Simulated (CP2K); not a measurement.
**GFN1-xTB run of C2H7NSi (SMILES C=C[SiH2]N)**

Aim: the vertical ionisation energy of C2H7NSi at GFN1-xTB, from 2 runs. 

The results are computed with CP2K 2026.2.

5 further runs of the same task are left out: 2 that didn't finish, 3 set aside as unsound or not needed. Runs told in other sessions of the task aren't counted.

## 1. The system as given

C2H7NSi: 11 atoms, total charge 0, spin state singlet. SMILES: `C=C[SiH2]N`. The shape is that of a PBE0-D4/def2-TZVP optimisation. This is one conformer, not always the lowest.

Bond lengths: C1–C2 1.330 Å, C2–Si3 1.865 Å, Si3–N4 1.715 Å, C1–H5 1.087 Å, C1–H6 1.087 Å, C2–H7 1.091 Å, Si3–H8 1.488 Å, Si3–H9 1.488 Å, N4–H10 1.006 Å, N4–H11 1.006 Å. Some angles: C1–C2–Si3 123.1°, C2–Si3–N4 114.9°, C1–C2–H7 118.1°, Si3–C2–H7 118.8°, C2–C1–H5 122.6°, C2–C1–H6 121.2°, C2–Si3–H8 108.4°, C2–Si3–H9 108.4°, N4–Si3–H8 107.9°, N4–Si3–H9 108.0°.

## 2. The energy at GFN1-xTB

calc.inp

```
&GLOBAL
 PROJECT_NAME calc
 RUN_TYPE ENERGY
 PRINT_LEVEL MEDIUM
&END GLOBAL

&FORCE_EVAL
 METHOD QUICKSTEP
 &DFT
  CHARGE 0
  MULTIPLICITY 1
  &QS
   METHOD XTB
   EPS_DEFAULT 1.0E-10
   &XTB
    GFN_TYPE 1
    CHECK_ATOMIC_CHARGES F
   &END XTB
  &END QS
  &POISSON
   PERIODIC NONE
   POISSON_SOLVER ANALYTIC
  &END POISSON
  &SCF
   SCF_GUESS ATOMIC
   EPS_SCF 1.0E-06
   MAX_SCF 100
   ADDED_MOS 8
   &DIAGONALIZATION
    ALGORITHM STANDARD
   &END DIAGONALIZATION
   &MIXING
    METHOD BROYDEN_MIXING
    ALPHA 0.4
    NBUFFER 8
   &END MIXING
   &SMEAR ON
    METHOD FERMI_DIRAC
    ELECTRONIC_TEMPERATURE [K] 300
   &END SMEAR
  &END SCF
  &PRINT
   &MOMENTS
    PERIODIC F
    REFERENCE COM
    MAX_MOMENT 1
   &END MOMENTS
   &MO ON
    ENERGIES T
    OCCUPATION_NUMBERS T
    NDIGITS 6
    &EACH
     QS_SCF 0
    &END EACH
    ADD_LAST NUMERIC
   &END MO
   &HIRSHFELD OFF
   &END HIRSHFELD
  &END PRINT
 &END DFT
 &SUBSYS
  &CELL
   ABC [angstrom] 11.1 12.4 11.7
   PERIODIC NONE
  &END CELL
  &COORD
   C     -0.676100     1.337000    -0.945000
   C      0.089300     1.208600     0.135100
   Si     0.596500    -0.444500     0.832600
   N      0.002900    -1.803700    -0.028600
   H     -0.967100     2.304600    -1.344700
   H     -1.046800     0.465600    -1.479100
   H      0.433000     2.116700     0.631600
   H      0.099500    -0.536600     2.232600
   H      2.083200    -0.516700     0.836000
   H      0.404900    -2.086000    -0.906300
   H     -0.953800    -2.102100     0.056300
  &END COORD
  &TOPOLOGY
   &CENTER_COORDINATES
   &END CENTER_COORDINATES
  &END TOPOLOGY
 &END SUBSYS
&END FORCE_EVAL
```

On the command line:

```
$ OMP_NUM_THREADS=1 cp2k.psmp -i calc.inp > calc.out 2>&1
```

What it wrote:

```text
CP2K| version string:                                       CP2K version 2026.2
[...]
 GLOBAL| Method name                                                        CP2K
[...]
 GLOBAL| Run type                                                         ENERGY
[...]
                             - Atoms:                                         11
[...]
                             - Spherical basis functions:                     35
[...]
 Number of electrons:                                                         24
[...]
     1 NoMix/Diag. 0.40E+00    0.0     0.35494515       -13.0298920153 -1.30E+01
[...]
    50 Broy./Diag. 0.40E+00    0.0     0.00000031       -13.0653470050  3.98E-07
  *** SCF run converged in    50 steps ***
[...]
  Fermi energy:                                                -0.29305686705520
[...]
 TB_DIPOLE| Moment [Debye]         -0.66529444      -0.52855838      -0.94898693
 TB_DIPOLE| Derivative [a.u.]       0.00000000       0.00000000       0.00000000
[...]
 ENERGY| Total FORCE_EVAL ( QS ) energy [hartree]            -13.065347004977719
[...]
```

Wall time 0.38 s (1 thread of Arm Neoverse V1, shared host).

## 3. The doublet cation, same level

gas.inp

```
&GLOBAL
    PROJECT_NAME gas
    RUN_TYPE ENERGY
    PRINT_LEVEL MEDIUM
&END

&FORCE_EVAL
    METHOD Quickstep
    &DFT
        CHARGE 1
        MULTIPLICITY 2
        LSD T
        &QS
            METHOD XTB
            EPS_DEFAULT 1.0E-10
            &XTB
                GFN_TYPE 1
                CHECK_ATOMIC_CHARGES F
            &END
        &END
        # cluster boundary conditions
        &POISSON
            PERIODIC NONE
            POISSON_SOLVER ANALYTIC
        &END
        &SCF
            SCF_GUESS ATOMIC
            EPS_SCF 1.0E-06
            MAX_SCF 40
            &OT
                MINIMIZER CG
                PRECONDITIONER FULL_SINGLE_INVERSE
            &END
            &OUTER_SCF
                EPS_SCF 1.0E-06
                MAX_SCF 10
            &END
        &END
        # extra output
        &PRINT
            &MOMENTS
                PERIODIC F
                REFERENCE COM
                MAX_MOMENT 1
            &END
            &MO_CUBES
                NLUMO 3
                NHOMO -1
                WRITE_CUBE F
            &END
            &HIRSHFELD OFF
            &END
        &END
    &END
    # structure
    &SUBSYS
        &CELL
            ABC 11.1 12.4 11.7
            PERIODIC NONE
        &END
        &COORD
            C     -0.676100     1.337000    -0.945000
            C      0.089300     1.208600     0.135100
            Si     0.596500    -0.444500     0.832600
            N      0.002900    -1.803700    -0.028600
            H     -0.967100     2.304600    -1.344700
            H     -1.046800     0.465600    -1.479100
            H      0.433000     2.116700     0.631600
            H      0.099500    -0.536600     2.232600
            H      2.083200    -0.516700     0.836000
            H      0.404900    -2.086000    -0.906300
            H     -0.953800    -2.102100     0.056300
        &END
        &TOPOLOGY
            &CENTER_COORDINATES
            &END
        &END
    &END
&END
```

On the command line:

```
$ OMP_NUM_THREADS=1 cp2k.psmp gas.inp > gas.out
```

What it wrote:

```text
CP2K| version string:                                       CP2K version 2026.2
[...]
 GLOBAL| Method name                                                        CP2K
[...]
 GLOBAL| Run type                                                         ENERGY
[...]
                             - Atoms:                                         11
[...]
                             - Spherical basis functions:                     35
[...]
 Number of electrons:                                                         12
[...]
     1 OT CG       0.80E-01    0.0     0.03257769       -12.4756711620 -1.25E+01
[...]
    19 OT CG       0.33E+00    0.0     0.00000093       -12.5411702304 -3.06E-10
  *** SCF run converged in    19 steps ***
[...]
 TB_DIPOLE| Moment [Debye]         -0.78888316       0.22681913      -1.11746678
 TB_DIPOLE| Derivative [a.u.]       0.00000000       0.00000000       0.00000000
[...]
 ENERGY| Total FORCE_EVAL ( QS ) energy [hartree]            -12.541170230441789
[...]
```

It took 0.7 s on 1 thread of Arm Neoverse V1, shared host; peak memory 0.15 GiB.

## 4. Results

At GFN1-xTB:

| quantity | value |
| --- | --- |
| singlet C2H7NSi: total energy | -13.06535 Eh |
| singlet C2H7NSi: dipole moment (from atomic charges alone) | 1.27 D |
| singlet C2H7NSi: HOMO energy | -11.24 eV |
| singlet C2H7NSi: LUMO energy | -7.08 eV |
| singlet C2H7NSi: HOMO–LUMO gap | 4.16 eV |
| singlet C2H7NSi: dispersion energy | -9.16 kJ/mol |
| doublet cation: total energy | -12.54117 Eh |
| doublet cation: HOMO energy (highest over α and β) | -17.22 eV |
| doublet cation: dispersion energy | -9.16 kJ/mol |
| vertical ionisation energy (to the doublet cation) | 14.264 eV |

What this shows: The vertical ionisation energy comes to 14.26 eV (329 kcal/mol). xTB total energies overstate such differences by several eV unless an empirical shift is taken off; none is applied here. The dipole (singlet C2H7NSi) comes from point charges on the atoms alone, without atomic dipoles, so it is partial.
